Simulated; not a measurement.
# NaScSe2 (I-III-VI2 or I-V-VI2 ordering on rocksalt lattice): independent-particle optics

Aim: the dielectric function of NaScSe2 (I-III-VI2 or I-V-VI2 ordering on rocksalt lattice) in the independent-particle picture, and how it depends on the functional and on the gap. Plan: HSE06 for the gap; optics with PBE on 6×6×6; optics with r2SCAN on 6×6×6; optics with PBE and scissors to the HSE06 gap on 6×6×6; optics with PBE with spin-orbit coupling on 6×6×6.

Program: an electronic-structure code. Level of theory: plane waves, PAW; no local fields, no excitons. These are calculated values, not measurements.

2 further runs of the same task are left out: 2 that didn't finish. Runs told in other sessions of the task aren't counted.

### Step 1. The structure to begin with

It takes space group R-3m (No. 166, trigonal). Conventional cell: a = 3.927 Å, b = 3.927 Å, c = 20.638 Å, α = 90.00°, β = 90.00°, γ = 120.00°. Na (site symmetry -3m) has 6 Se at 2.98 Å in its first shell of neighbours. Around Sc (site symmetry -3m) lie 6 Se at 2.72 Å. Se (site symmetry 3m) is surrounded by 3 Sc at 2.72 Å and 3 Na at 2.98 Å.

Coordinates:

```
CELL_PARAMETERS angstrom
1.96333 1.13353 6.87932
-1.96333 1.13353 6.87932
0.00000 -2.26706 6.87932
ATOMIC_POSITIONS crystal
Na 0.00000 0.00000 0.00000
Sc 0.50000 0.50000 0.50000
Se 0.23988 0.23988 0.23988
Se 0.76012 0.76012 0.76012
```

The cell was relaxed beforehand with r2SCAN; those runs aren't shown.

### Step 2. The gap to aim at

The input, input.yaml:

```yaml
crystal:
  lattice:
    - [1.9633333142, 1.1335310174, 6.8793179346]
    - [-1.9633333142, 1.1335310174, 6.8793179346]
    - [0.0, -2.2670620349, 6.8793179346]
  atoms:
    - { symbol: Na, position: [1.0, 0.0, 0.0] }
    - { symbol: Sc, position: [0.5, 0.5, 0.5] }
    - { symbol: Se, position: [0.2398782091, 0.2398782091, 0.2398782091] }
    - { symbol: Se, position: [0.7601217909, 0.7601217909, 0.7601217909] }
kpoints:
  mp_grid: { grid: [4, 4, 4] }
  band_path:
    path:
      - [0.0, 0.0, 0.0]
      - [0.5, 0.5, 0.5]
      - [0.8152330741, 0.1847669259, 0.5]
      - [0.5, -0.1847669259, 0.1847669259]
      - [0.5, 0.0, 0.0]
      - [0.342383463, -0.342383463, 0.0]
      - [0.657616537, 0.0, 0.342383463]
      - [0.5, 0.0, 0.5]
      - [0.0, 0.5, 0.5]
    npoints: 1
hamiltonian:
  xc: hse06
scf:
  occupations: { method: fixed }
  n_extra_bands: 5
output:
  forces: true
  stress: true
  eigenvalues: true
  write_density: true
  write_potential: true
  elf: true
  volumetric_format: npy
```

Started as:

```
dft run input.yaml --threads 4 --pin off --max-ram 3686MiB --backend cpu --events-out ev --progress --plain --runs-dir out
```

Standard output, shortened:

```text
Warning: output.stress: scf.convergence.dr2_threshold = 1e-7 eV (the SCF's general default) is looser than the 4e-10 eV advised for a printed stress (1e-10 eV for each atom of the cell: 4). What an SCF threshold leaves in a stress goes as its square root, and in the free energy as the [...]
Warning: output.stress: scf.exx.energy_threshold = 1e-6 eV is looser than the 4e-8 eV advised for a stress under a hybrid functional (1e-8 eV for each atom of the cell: 4). Every SCF of the exchange loop can meet its threshold on dr2 while the loop round them stops early: no threshold on [...]
Warning: RAYON_NUM_THREADS=4 ignored (pool sized by the plan → 4); use --threads N
[...]
scf.n_extra_bands = 5 over 26 filled bands (N_el = 52.0): the run solves 31 bands
[...]
Pseudopotentials: kind: paw
Pseudopotential: Na, paw, valence charge 9, recommended cutoff 420 eV (normal), Na.paw
Pseudopotential: Sc, paw, valence charge 11, recommended cutoff 420 eV (normal), Sc.paw
[...]
NSCF: frozen V_eff on 9 k-points
hybrid SCF converged: 2 outer / 12 inner (+3 warm-up), last move |dexx| = 1.26e-6 eV, tail = 4.23e-8 eV
Stability not checked: this state was not tested for a lower state beside it, because the functional holds exact exchange (a hybrid, or Hartree-Fock), whose exchange loop this test does not read (fock_operator; see scf.lower_state_search)
Free energy (F): -14570.608706 eV
Frozen-core exchange: fock
[...]
E sigma→0 (E₀):  -14570.608706 eV
Fermi energy:    6.710238 eV
[...]
--- Forces (eV/Å), atoms counted from 1 ---
  atom   1  Na     0.00000000    -0.00000000     0.00000000
  atom   2  Sc     0.00000000     0.00000000     0.00000000
  atom   3  Se     0.00000000     0.00000000    -0.07095737
  atom   4  Se    -0.00000000    -0.00000000     0.07095737
[...]
--- Stress (GPa, compression-positive) ---
        0.116104       0.000000      -0.000000
        0.000000       0.116104       0.000000
       -0.000000       0.000000       0.050362
  P = ⅓ Tr σ = 0.0942 GPa (0.942 kbar)
--- Band table (eV; the first three rows and the last of 13) ---
[...]
```

Wall time 52 s (4 threads of Arm Neoverse V2, shared host); peak memory 1.7 GiB.

HSE06 puts the least direct gap over the mesh and the named points at 3.048 eV, and the least gap at 2.210 eV.

### Step 3. Optics, PBE

The input, input.yaml:

```yaml
crystal:
  lattice:
    - [1.9633333142, 1.1335310174, 6.8793179346]
    - [-1.9633333142, 1.1335310174, 6.8793179346]
    - [0.0, -2.2670620349, 6.8793179346]
  atoms:
    - { symbol: Na, position: [1.0, 0.0, 0.0] }
    - { symbol: Sc, position: [0.5, 0.5, 0.5] }
    - { symbol: Se, position: [0.2398782091, 0.2398782091, 0.2398782091] }
    - { symbol: Se, position: [0.7601217909, 0.7601217909, 0.7601217909] }
kpoints:
  mp_grid: { grid: [6, 6, 6] }
hamiltonian:
  xc: pbe
scf:
  occupations: { method: fixed }
output:
  optics:
    e_range: [0, 13]
    de: 0.05
    sigma: 0.1
    bands: { spectra_wanted_up_to: 13 }
  write_density: true
  write_potential: true
  elf: true
  volumetric_format: npy
```

Started as:

```
dft run input.yaml --threads 4 --pin off --max-ram 3686MiB --backend cpu --events-out ev --progress --plain --runs-dir out
```

Standard output:

```text
Warning: RAYON_NUM_THREADS=4 ignored (pool sized by the plan → 4); use --threads N
basis.fft_grid_basis auto: the FFT boxes are laid along the combinations [[1, -1, 0], [0, 1, 0], [0, -1, 1]] of the cell's own vectors, 3.927, 7.243 and 3.927 Å long. The dense box has 27×50×27 points. Along the cell's own vectors, as sized, it would have 50×50×50, 3.43 times as many. Of the 12 symmetry operations that the crystal satisfies within crystal.symmetry.tolerance (time reversal apart; of a slab, those that keep its plane) the dense box along the cell's own vectors carries 12, and the one as laid loses 8 of those. basis.fft_grid_basis: typed keeps the cell's own vectors: state it where this run's energies or levels are differenced outside the engine with another run's, or held beside a run that keeps those vectors. Those combinations have planes normal to reciprocal vector 3, as the cell's own vectors have. Each planar average written beside output.write_density, output.write_potential has a row for each plane of the box: 27. The volumetric files lie along those combinations, not along the cell's own vectors: a cube or XSF file states them, and fields.json those of NumPy files.
Engine: dft, aarch64-unknown-linux-gnu
[... 3 set-up lines as earlier in the session ...]
Pseudopotential: Se, paw, valence charge 16, recommended cutoff 420 eV (normal), Se.paw
Functional definition: PBE
  parameter kappa = 0.804
  parameter beta = 0.06672455060314922
  exchange = pbe_x(kappa = kappa, mu = beta*pi^2/3)
  correlation = pbe_c(beta = beta)
Crystal: 4 atoms, lattice volume = 91.859 Å³
Basis set: ecut = 420 eV, 1793 PW (Γ), FFT grids on a1−a2, a2, −a2+a3
Bands: 32, of which v1, the nominal top of the filled ones, is band 26 counted from 1 (25 counted from 0)
Symmetry: 12 space group operations
Space group: R-3m (ITA 166), of the structure as read, at distance tolerance 4.5e-5 Å
k-points: 32 of 216
Non-local potential: Na, projectors of the file, l = 0: 3, l = 1: 2, l = 2: 1
Non-local potential: Sc, projectors of the file, l = 0: 3, l = 1: 2, l = 2: 3, l = 3: 1
Non-local potential: Se, projectors of the file, l = 0: 2, l = 1: 2, l = 2: 3, l = 3: 1
PAW form: soft (Blöchl's): semilocal exchange-correlation on the pseudo side does not see the compensation charge
PAW one-centre angular grid: Na, 110 points (default); XC on 64 Gauss nodes
PAW one-centre angular grid: Sc, 590 points (default); XC on 64 Gauss nodes
PAW one-centre angular grid: Se, 590 points (default); XC on 64 Gauss nodes
Initial density: superposition of atomic densities (neutral atoms: chi_scale 0, normalization atom), corrected by the library's trained network
Initial wavefunctions: pseudopotential atomic-orbital guess
Functional: x = pbe(κ = 0.804, μ = 0.2195149727645171), c = pbe(β = 0.06672455060314922)
SCF iter   1: F=—  HF=-14566.737480 eV  |F-HF|=—  |Δ(HF+E_count)|=         —  Δρ=5.94e-4  dr2=2.50e-4  ethr=1.77e-3  ⟨swp⟩=4.0  Hψ=3518  notcnv=0  defer=65
preconditioner: auto → Resta (q_TF=auto, 2.481 Å⁻¹)  ε∞=4.9  [insulator: Δε(μ)=1.271 eV  Ē_g=7.875 eV  n_scr=28 (ndim 8)  ℏωp=15.5 eV  f_vac=0.048  ε∞_Penn≈4.9]
SCF iter   2: F=—  HF=-14566.737233 eV  |F-HF|=—  |Δ(HF+E_count)|=   2.47e-4  Δρ=3.25e-4  dr2=7.51e-5  ethr=4.80e-7  ⟨swp⟩=2.0  Hψ=2172  notcnv=0  defer=122
SCF iter   3: F=—  HF=-14566.737326 eV  |F-HF|=—  |Δ(HF+E_count)|=   9.36e-5  Δρ=1.26e-4  dr2=1.08e-5  ethr=1.44e-7  ⟨swp⟩=2.0  Hψ=1757  notcnv=0  defer=60
SCF iter   4: F=—  HF=-14566.737333 eV  |F-HF|=—  |Δ(HF+E_count)|=   7.24e-6  Δρ=4.90e-5  dr2=2.00e-6  ethr=2.08e-8  ⟨swp⟩=2.0  Hψ=1757  notcnv=0  defer=35
SCF iter   5: F=—  HF=-14566.737332 eV  |F-HF|=—  |Δ(HF+E_count)|=   9.91e-7  Δρ=1.88e-5  dr2=4.21e-7  ethr=3.84e-9  ⟨swp⟩=2.0  Hψ=1757  notcnv=0  defer=35
SCF iter   6: F=—  HF=-14566.737332 eV  |F-HF|=—  |Δ(HF+E_count)|=   1.28e-7  Δρ=6.10e-6  dr2=4.66e-8  ethr=8.10e-10  ⟨swp⟩=2.0  Hψ=1437  notcnv=0  defer=35
SCF iter   7: F=—  HF=-14566.737332 eV  |F-HF|=—  |Δ(HF+E_count)|=   9.56e-9  Δρ=1.41e-6  dr2=2.66e-9  ethr=8.96e-11  ⟨swp⟩=2.0  Hψ=1757  notcnv=0  defer=35
SCF iter   8: F=—  HF=-14566.737332 eV  |F-HF|=—  |Δ(HF+E_count)|=   2.00e-9  Δρ=4.42e-7  dr2=1.91e-10  ethr=5.12e-12  ⟨swp⟩=2.0  Hψ=1821  notcnv=0  defer=35
SCF iter   9: F=—  HF=-14566.737332 eV  |F-HF|=—  |Δ(HF+E_count)|=  6.55e-11  Δρ=1.87e-7  dr2=2.29e-11  ethr=1.00e-12  ⟨swp⟩=2.0  Hψ=1749  notcnv=0  defer=35
SCF iter  10: F=-14566.737332 eV  HF=-14566.737332 eV  |F-HF|=0.00e0  |Δ(HF+E_count)|=  7.28e-12  Δρ=2.94e-8  dr2=9.46e-13  ethr=1.00e-12  ⟨swp⟩=8.0  Hψ=3353  notcnv=0
SCF 1 converged in 10 iterations: F = -14566.737332 eV  dr2 = 9.46e-13
NSCF: frozen V_eff on 32 k-points
Optics k sum: 0 of 32 k-points
[...]
NSCF: frozen V_eff on 1 k-points
NSCF: frozen V_eff on 1 k-points
NSCF: frozen V_eff on 1 k-points
output.optics: what the bands over the 54 summed would add to eps1, eps2 and the energy-loss function is held between a lower and an upper bound (7 Lanczos steps). eps1, eps2 and their loss function (loss_summed_bands) are given on every row as the summed bands alone make them. Along an axis, on a row where the two bounds hold the loss function to about 1 % of the greater of itself and 0.5 % of |1/eps|, its cell (loss_completed) is given, with the completed eps1 and eps2 that it is formed of (a cell that is left empty reads nan in the table and null in the record). The two bounds hold it so along every axis on all 261 rows up to 13.000 eV. The run works to bound the rows up to 13.000 eV and no higher ones: a peak of the loss function over that energy may be left empty with no warning. To have the run work for it, set output.optics.bands.spectra_wanted_up_to to a higher energy. perfect_screening_sum, loss_f_sum_n_eff and, beside carriers, perfect_screening_limit are those of loss_summed_bands: over the bounded function the two sums would run over rows that are not all bounded, and lack what the bands left out lay past the top of the energy grid. Bounded is said of the bands left out alone, which are those that the basis at basis.ecutwfc holds: it says nothing of that cutoff, of the k-point mesh, of what the sum inside its cells errs by (eps2_relative_error), of the factors of all_electron_strengths, nor of how far the SCF is converged. The bands left out are taken at the k-points, and what their mean over the points' cells stands off that by is in neither bound: the run's estimate of it, which the test of a row counts in, is 0.03 % of |eps| at the most among the values given; where the mean stood off by over 0.5 % the points' spread read 0.1 to 3 times that
SCF converged after 10 iterations
Free energy (F): -14566.737332 eV
Harris-Foulkes:  -14566.737332 eV  (|F-HF|=0.00e0)
Internal energy: -14566.737332 eV  (E = F + TS)
E sigma→0 (E₀):  -14566.737332 eV
Fermi energy:    7.222130 eV
--- Per-component energies (eV) ---
  E_band       = -1134.133875
  E_kinetic    = 622.232158
  E_local      = -7058.508990  (includes V_loc(G=0)·N_el)
  E_nonlocal   = -997.755493
  E_hartree    = 3197.030789
  E_xc         = -355.028132
  E_vxc        = -379.967468  (∫ρ·V_xc dr)
  E_paw        = -5039.100388  (= ΣΔE_a)
  E_vpaw       = 285.805560  (= ΣTr[D̂ρ^β])
  E_aug_tail   = -0.001231  (compensation charges beyond the density's cutoff)
  E_ewald      = -4935.606045
  E_smearing   = -0.000000  (= −TS)
  E_closure    = -0.000000  (closes the sum)
  Σ components = -14566.737332   (vs F -14566.737332, Δ=0.00e0)
--- Band table (eV; the first three rows and the last of 32) ---
  k-point 0: bands = ["-44.0464", "-42.3300", "-39.1504", "-39.1504", "-39.1503", "-39.1503", "-39.1446", "-39.1446", "-39.1444", "-39.1443", "-39.1443", "-39.1443", "-20.9453", "-20.9028", "-20.9028", "-15.9647", "-15.9639", "-15.9639", "-5.3663", "-4.5032", "3.1953", "5.4910", "5.4910", "6.8175", "7.2221", "7.2221", "9.1527", "9.1527", "9.3860", "10.6873", "11.1639", "11.1639"]
  k-point 1: bands = ["-44.0462", "-42.3292", "-39.1504", "-39.1504", "-39.1503", "-39.1502", "-39.1446", "-39.1445", "-39.1444", "-39.1443", "-39.1442", "-39.1442", "-20.9419", "-20.9181", "-20.9062", "-15.9689", "-15.9650", "-15.9635", "-5.1814", "-4.4690", "3.4983", "4.9172", "5.5210", "5.8656", "6.7718", "6.8449", "9.1083", "9.5720", "9.6134", "10.5337", "11.0249", "11.9326"]
  k-point 2: bands = ["-44.0459", "-42.3276", "-39.1504", "-39.1504", "-39.1502", "-39.1497", "-39.1446", "-39.1444", "-39.1443", "-39.1442", "-39.1441", "-39.1441", "-20.9488", "-20.9346", "-20.9128", "-15.9787", "-15.9673", "-15.9611", "-4.7632", "-4.4042", "3.9075", "4.3285", "4.4791", "5.5387", "6.1257", "6.2259", "8.8705", "9.9184", "10.0790", "10.6912", "11.0628", "12.8789"]
  k-point 31: bands = ["-44.0464", "-42.3300", "-39.1504", "-39.1504", "-39.1503", "-39.1503", "-39.1446", "-39.1446", "-39.1444", "-39.1443", "-39.1443", "-39.1443", "-20.9453", "-20.9029", "-20.9029", "-15.9649", "-15.9639", "-15.9639", "-5.2450", "-4.6688", "4.0489", "5.2184", "5.5326", "5.5326", "7.1202", "7.1202", "9.1618", "9.1618", "9.5294", "11.2652", "11.2652", "12.2118"]
```

Wall time 34 s (4 threads of Arm Neoverse V2, shared host); peak memory 1.1 GiB.

optics.tsv begins:

```
# eps_inf(xx yy zz) = 8.602774 8.602774 6.895010
# eps_inf_bands = all
# eps_inf_summed_bands(xx yy zz) = 8.552750 8.552750 6.845014
# eps_inf_completed(xx yy zz) = 8.602774 8.602774 6.895010
# eps2_relative_error = 0.0015
# eps_inf_relative_error = 0.0038
# f_sum_n_eff(xx yy zz) = 21.190897 21.190897 21.200942 of n_electrons = 52.000000
# n_bands = 54
# n_bands_set_by = photon_energy
# valid_up_to_ev = 18.630317
# least_direct_gap_ev = 1.930539e0 at k(fractional) = 0.000000 0.000000 0.000000, k_point = 0, channel = 0, bands = 25 26 (counted from 0)
```

The dielectric function from optics.tsv (yy equals xx), one row in 8 (narrow peaks fall between the rows):

```tsv
E (eV)	ε₂ xx	ε₂ zz	ε₁ xx	ε₁ zz
1.65	0.00	0.00	11.49	7.98
2.05	4.18	0.05	16.14	9.18
2.45	11.98	2.60	14.94	12.50
2.85	8.91	5.73	0.87	7.71
3.25	4.13	4.44	4.97	7.51
3.65	6.26	4.55	9.67	8.76
4.05	10.32	9.02	5.89	10.00
4.45	10.35	9.60	1.74	2.43
4.85	7.42	6.65	1.42	2.85
5.25	7.26	6.86	-0.63	2.06
5.65	5.23	8.20	-1.27	1.76
6.05	4.10	5.11	-0.97	1.69
6.45	2.82	5.82	1.24	2.01
6.85	4.01	6.65	2.14	2.17
7.25	5.77	9.10	0.85	-0.56
7.65	4.13	4.64	0.20	-3.30
8.05	3.95	2.95	0.02	-1.85
8.45	4.87	3.06	0.45	-0.47
8.85	4.36	3.18	-1.25	-0.48
9.25	3.57	2.95	-1.21	-0.84
9.65	2.99	2.65	-0.72	0.12
10.05	2.89	3.27	-1.16	-0.51
10.45	2.58	2.63	-1.14	-1.06
10.85	2.41	2.63	-1.31	-0.71
11.25	2.03	2.47	-1.31	-1.07
11.65	1.57	2.12	-1.30	-1.36
12.05	1.39	1.62	-1.18	-1.65
12.45	1.09	0.98	-1.10	-1.25
12.85	0.85	0.82	-0.79	-0.76
```

Tallest peaks of ε₂ (mean of the periodic axes): 13.1 at 2.65 eV, 11.4 at 4.25 eV, 8.4 at 5.10 eV.

[end of part 1 of 3]
